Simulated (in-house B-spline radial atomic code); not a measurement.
# Mc³⁷⁺: ionisation energy by several methods

Aim: the ionisation energy of Mc³⁷⁺ by several methods, each as the difference of two self-consistent energies (Mc³⁷⁺ and the next ion, [Xe] 4f14 5d9).

Method: scalar-relativistic (X2C), several functionals, spin-polarised; spherical all-electron atom at the radial basis limit. Code: in-house B-spline radial atomic code version 1.

## (1) The system

```
element       : moscovium (Z = 115)
charge        : +37
electrons     : 78
configuration : [Xe] 4f14 5d10
nucleus       : Fermi, rms radius 6.104 fm
```

The outer shells:

[Xe] 4f14 5d10
```
[Xe] core
4f [↑↓][↑↓][↑↓][↑↓][↑↓][↑↓][↑↓]
5d [↑↓][↑↓][↑↓][↑↓][↑↓]
```

Where spins are not typed, each open shell is filled with up spins first.

The configuration is taken from the isoelectronic series, and need not be the lowest at this charge.

## (2) r2SCAN, a meta-GGA

The run's settings:

```ini
Z = 115
electrons = 78.0
configuration = [Xe] 4f14 5d10
hamiltonian = x2c
method = r2scan
spin_polarised = True
nucleus = fermi
rms_radius = 6.103572572549927
mass_number = 290
atomic_mass = 290.196235
speed_of_light = 137.035999084
```

Main fields of the result record, rounded:

```text
status: converged
scf [iteration, energy, orbital gradient]:
  - [1, -49939.3695723, 0.284]
  - [2, -49939.3945026, 0.00289]
  - [3, -49939.394514, 0.0013]
  - [4, -49939.3945152, 0.000611]
  - [5, -49939.3945154, 5.05e-05]
  - [6, -49939.3945155, 2.13e-05]
  - [7, -49939.3945155, 3.31e-07]
energy [hartree]: {"total": -49939.3945155, "kinetic": 73833.9779119, "nuclear": -137238.359525, "coulomb": 14172.4985141, "xc": -707.511416454}
orbitals [hartree, bohr; up spins, the down spins are equal]:
  - ["name", "occ", "eps", "<r>", "<r^2>", "<1/r>", "r_max"]
  - ["1s up", 1.0, -7598.9621, 0.0082327, 0.00010471, 255.02, 0.0037228]
  - ["2s up", 1.0, -1602.667, 0.03779, 0.0017734, 64.559, 0.03217]
  - ["2p up", 3.0, -1213.6128, 0.038805, 0.0018775, 34.297, 0.029346]
  - ["3s up", 1.0, -464.99659, 0.10147, 0.011979, 21.299, 0.094723]
  - ["3p up", 3.0, -361.09847, 0.11095, 0.014441, 13.499, 0.10286]
  - ["3d up", 5.0, -292.86898, 0.10452, 0.012765, 11.462, 0.086396]
  - ["4s up", 1.0, -164.73094, 0.21731, 0.053569, 8.7114, 0.21018]
  - ["4p up", 3.0, -130.68092, 0.24323, 0.06741, 6.1334, 0.23473]
  - ["4d up", 5.0, -104.96046, 0.25339, 0.073824, 5.2807, 0.23963]
  - ["5s up", 1.0, -72.523154, 0.41814, 0.19545, 4.0328, 0.41267]
  - ["5p up", 3.0, -60.319278, 0.47079, 0.24817, 3.0671, 0.46569]
  - ["4f up", 7.0, -83.336642, 0.2389, 0.065474, 4.8776, 0.20068]
  - ["5d up", 5.0, -50.117434, 0.51166, 0.29477, 2.6668, 0.50434]
sum_r [bohr^k]: {"-1": 1311.613, "1": 18.78893, "2": 7.24742}
radius_at_0.001 [bohr]: 1.263
radius_enclosing [bohr]: {"0.5": 0.1976, "0.9": 0.5149, "0.99": 0.7638}
slater [hartree]:
  F0(5p up,5p up): 1.902
  F2(5p up,5p up): 1.0149
  F0(5p up,5p down): 1.902
  F2(5p up,5p down): 1.0149
  F0(5p up,5d up): 1.8192
  F2(5p up,5d up): 0.95368
  G1(5p up,5d up): 1.1992
  G3(5p up,5d up): 0.76492
  F0(5p up,5d down): 1.8192
  F2(5p up,5d down): 0.95368
  F0(5p down,5p down): 1.902
  F2(5p down,5p down): 1.0149
  F0(5p down,5d up): 1.8192
  F2(5p down,5d up): 0.95368
  F0(5p down,5d down): 1.8192
  F2(5p down,5d down): 0.95368
  G1(5p down,5d down): 1.1992
  G3(5p down,5d down): 0.76492
  F0(5d up,5d up): 1.7501
  F2(5d up,5d up): 0.92087
  F4(5d up,5d up): 0.63853
  F0(5d up,5d down): 1.7501
  F2(5d up,5d down): 0.92087
  F4(5d up,5d down): 0.63853
  F0(5d down,5d down): 1.7501
  F2(5d down,5d down): 0.92087
  F4(5d down,5d down): 0.63853
ionisation_energy [hartree]: 50.9025729
```

Run time: 0.4 s. Hardware: 1 thread, shared host.

The run also solves the next ion with the same method; the record keeps the difference, ionisation_energy. radius_at_0.001 is where the density falls to 0.001 electrons per bohr³. Meta-GGA runs start from a PBE run whose iterations are not counted.

Radial density 4πr²n(r) and radial functions P(r) = rR(r):

```csv
r (bohr),4πr²n,5p down,5d down
0.00102,140.3,0.0302,0.0002
0.00151,174.4,0.0489,0.0004
0.00224,203.9,0.0798,0.0011
0.00332,218.9,0.1298,0.0029
0.00492,209.6,0.2078,0.0075
0.00729,178.3,0.3214,0.0193
0.0108,153.2,0.4654,0.0483
0.0160,176.4,0.5967,0.1153
0.0237,234.6,0.6007,0.2526
0.0351,232.2,0.3052,0.4824
0.0520,188.9,-0.3257,0.7314
0.0771,235.2,-0.8039,0.7034
0.114,198.1,-0.2561,0.0297
0.169,168.6,0.9586,-0.9231
0.251,159.3,0.5749,-0.6573
0.372,70.55,-1.3526,1.0208
0.551,47.45,-1.5817,1.6381
0.816,5.544,-0.4455,0.6500
1.21,0.04169,-0.0260,0.0612
1.79,7.176e-06,-0.0002,0.0008
```

On the record's full grid the radial density has clear maxima near r = 0.0033, 0.029, 0.094, 0.21 bohr.

X-ray form factor of the spherical density:

```csv
sinθ/λ (1/Å),f (electrons)
0,78.000
0.1,77.469
0.2,75.916
0.3,73.452
0.4,70.248
0.6,62.458
0.8,54.204
1,46.721
1.4,35.689
1.8,28.564
2.5,20.030
4,12.455
6,7.899
```

## (3) Hartree-Fock

Changes to the settings of step 2:

```diff
@@ -4,3 +4,3 @@
 hamiltonian = x2c
-method = r2scan
+method = hf
 spin_polarised = True
```

From the record:

```text
status: converged
iterations: 9
energy [hartree]: {"total": -49926.2135178, "kinetic": 73768.3154581, "nuclear": -137173.339084, "coulomb": 14173.0916981, "exact_exchange": -694.281590339}
orbitals [hartree, bohr; up spins, the down spins are equal]:
  - ["name", "occ", "eps", "<r>"]
  - ["1s up", 1.0, -7643.1683, 0.0082256]
  - ["2s up", 1.0, -1618.3988, 0.037773]
  - ["2p up", 3.0, -1226.0392, 0.038801]
  - ["3s up", 1.0, -472.63538, 0.10145]
  - ["3p up", 3.0, -367.3952, 0.11091]
  - ["3d up", 5.0, -298.02018, 0.10454]
  - ["4s up", 1.0, -168.7325, 0.21736]
  - ["4p up", 3.0, -134.04388, 0.24281]
  - ["4d up", 5.0, -107.6128, 0.25265]
  - ["5s up", 1.0, -74.228678, 0.4196]
  - ["5p up", 3.0, -61.685966, 0.47101]
  - ["4f up", 7.0, -85.201371, 0.23871]
  - ["5d up", 5.0, -50.894156, 0.51254]
sum_r [bohr^k]: {"-1": 1310.823, "1": 18.78923, "2": 7.249411}
ionisation_energy [hartree]: 50.8535396
```

Run time: 0.28 s. Hardware: 1 thread, shared host.

## (4) BP86, a GGA

Changes to the settings of step 3:

```diff
@@ -4,3 +4,3 @@
 hamiltonian = x2c
-method = hf
+method = b88,p86
 spin_polarised = True
```

From the record:

```text
status: converged
iterations: 9
energy [hartree]: {"total": -49947.2684272, "kinetic": 73873.2872848, "nuclear": -137279.095953, "coulomb": 14173.9889498, "xc": -715.448708297}
orbitals [hartree, bohr; up spins, the down spins are equal]:
  - ["name", "occ", "eps", "<r>"]
  - ["1s up", 1.0, -7593.7955, 0.0082308]
  - ["2s up", 1.0, -1599.9428, 0.03779]
  - ["2p up", 3.0, -1211.6428, 0.038799]
  - ["3s up", 1.0, -463.47924, 0.1015]
  - ["3p up", 3.0, -360.00321, 0.11097]
  - ["3d up", 5.0, -292.14032, 0.10449]
  - ["4s up", 1.0, -163.90041, 0.21729]
  - ["4p up", 3.0, -130.02816, 0.24345]
  - ["4d up", 5.0, -104.56107, 0.25352]
  - ["5s up", 1.0, -72.320065, 0.41707]
  - ["5p up", 3.0, -60.123882, 0.47036]
  - ["4f up", 7.0, -83.150545, 0.23884]
  - ["5d up", 5.0, -50.050682, 0.51171]
sum_r [bohr^k]: {"-1": 1312.118, "1": 18.78615, "2": 7.245236}
ionisation_energy [hartree]: 50.8492149
```

Run time: 0.18 s. Hardware: 1 thread, shared host.

## (5) SCAN, a meta-GGA

Changes to the settings of step 4:

```diff
@@ -4,3 +4,3 @@
 hamiltonian = x2c
-method = b88,p86
+method = scan,scan
 spin_polarised = True
```

From the record:

```text
status: converged
iterations: 7
energy [hartree]: {"total": -49941.0083682, "kinetic": 73835.3597261, "nuclear": -137240.509661, "coulomb": 14173.2914832, "xc": -709.149916302}
orbitals [hartree, bohr; up spins, the down spins are equal]:
  - ["name", "occ", "eps", "<r>"]
  - ["1s up", 1.0, -7599.0239, 0.0082327]
  - ["2s up", 1.0, -1602.6854, 0.037784]
  - ["2p up", 3.0, -1213.5957, 0.0388]
  - ["3s up", 1.0, -464.97369, 0.10147]
  - ["3p up", 3.0, -361.07046, 0.11095]
  - ["3d up", 5.0, -292.81158, 0.10453]
  - ["4s up", 1.0, -164.71785, 0.21731]
  - ["4p up", 3.0, -130.66467, 0.24323]
  - ["4d up", 5.0, -104.93408, 0.25342]
  - ["5s up", 1.0, -72.534741, 0.41824]
  - ["5p up", 3.0, -60.337345, 0.47072]
  - ["4f up", 7.0, -83.325848, 0.2389]
  - ["5d up", 5.0, -50.123274, 0.51147]
sum_r [bohr^k]: {"-1": 1311.629, "1": 18.78697, "2": 7.245423}
ionisation_energy [hartree]: 50.9103189
```

It took 0.28 s on 1 thread, shared host.

## (6) TPSS, a meta-GGA

Changes to the settings of step 5:

```diff
@@ -4,3 +4,3 @@
 hamiltonian = x2c
-method = scan,scan
+method = tpss,tpss
 spin_polarised = True
```

From the record:

```text
status: converged
iterations: 10
energy [hartree]: {"total": -49939.2601981, "kinetic": 73843.3508531, "nuclear": -137247.511957, "coulomb": 14172.2450939, "xc": -707.344188377}
orbitals [hartree, bohr; up spins, the down spins are equal]:
  - ["name", "occ", "eps", "<r>"]
  - ["1s up", 1.0, -7595.5005, 0.0082309]
  - ["2s up", 1.0, -1600.2006, 0.037787]
  - ["2p up", 3.0, -1211.7525, 0.038796]
  - ["3s up", 1.0, -463.60452, 0.10149]
  - ["3p up", 3.0, -360.06843, 0.11096]
  - ["3d up", 5.0, -292.1121, 0.1045]
  - ["4s up", 1.0, -163.99289, 0.21731]
  - ["4p up", 3.0, -130.10835, 0.24338]
  - ["4d up", 5.0, -104.57865, 0.2535]
  - ["5s up", 1.0, -72.328039, 0.41759]
  - ["5p up", 3.0, -60.160527, 0.47058]
  - ["4f up", 7.0, -83.136879, 0.23886]
  - ["5d up", 5.0, -50.058832, 0.51178]
sum_r [bohr^k]: {"-1": 1311.744, "1": 18.78909, "2": 7.247867}
ionisation_energy [hartree]: 50.8540412
```

Run time: 0.34 s. Hardware: 1 thread, shared host.

## (7) All methods side by side

| method | rung | total energy (hartree) | ΔSCF (eV) | −ε highest (eV) |
| --- | --- | --- | --- | --- |
| BP86 | GGA | -49947.2684 | 1383.68 | 1361.95 (5d up) |
| r2SCAN | meta-GGA | -49939.3945 | 1385.13 | 1363.76 (5d up) |
| SCAN | meta-GGA | -49941.0084 | 1385.34 | 1363.92 (5d up) |
| TPSS | meta-GGA | -49939.2602 | 1383.81 | 1362.17 (5d up) |
| Hartree-Fock | Hartree-Fock | -49926.2135 | 1383.80 | 1384.90 (5d up) |

What this shows: For the ionisation energy the methods span 1.66 eV, from BP86 (1383.68 eV) to SCAN (1385.34 eV), which is 0.12 % of the mean. No tabulated value is at hand. Relativistic terms that a run leaves out are large in so heavy an atom.

Members of this set that are not shown: 2 used exact exchange with fractional occupations of an open shell, which is unsound here.

What each method cost (CPU seconds, one thread, shared host; runs marked * also made radial tables):

| method | CPU time |
| --- | --- |
| BP86 | 0.18 s |
| SCAN | 0.28 s |
| Hartree-Fock | 0.28 s |
| TPSS | 0.34 s |
| r2SCAN* | 0.4 s |
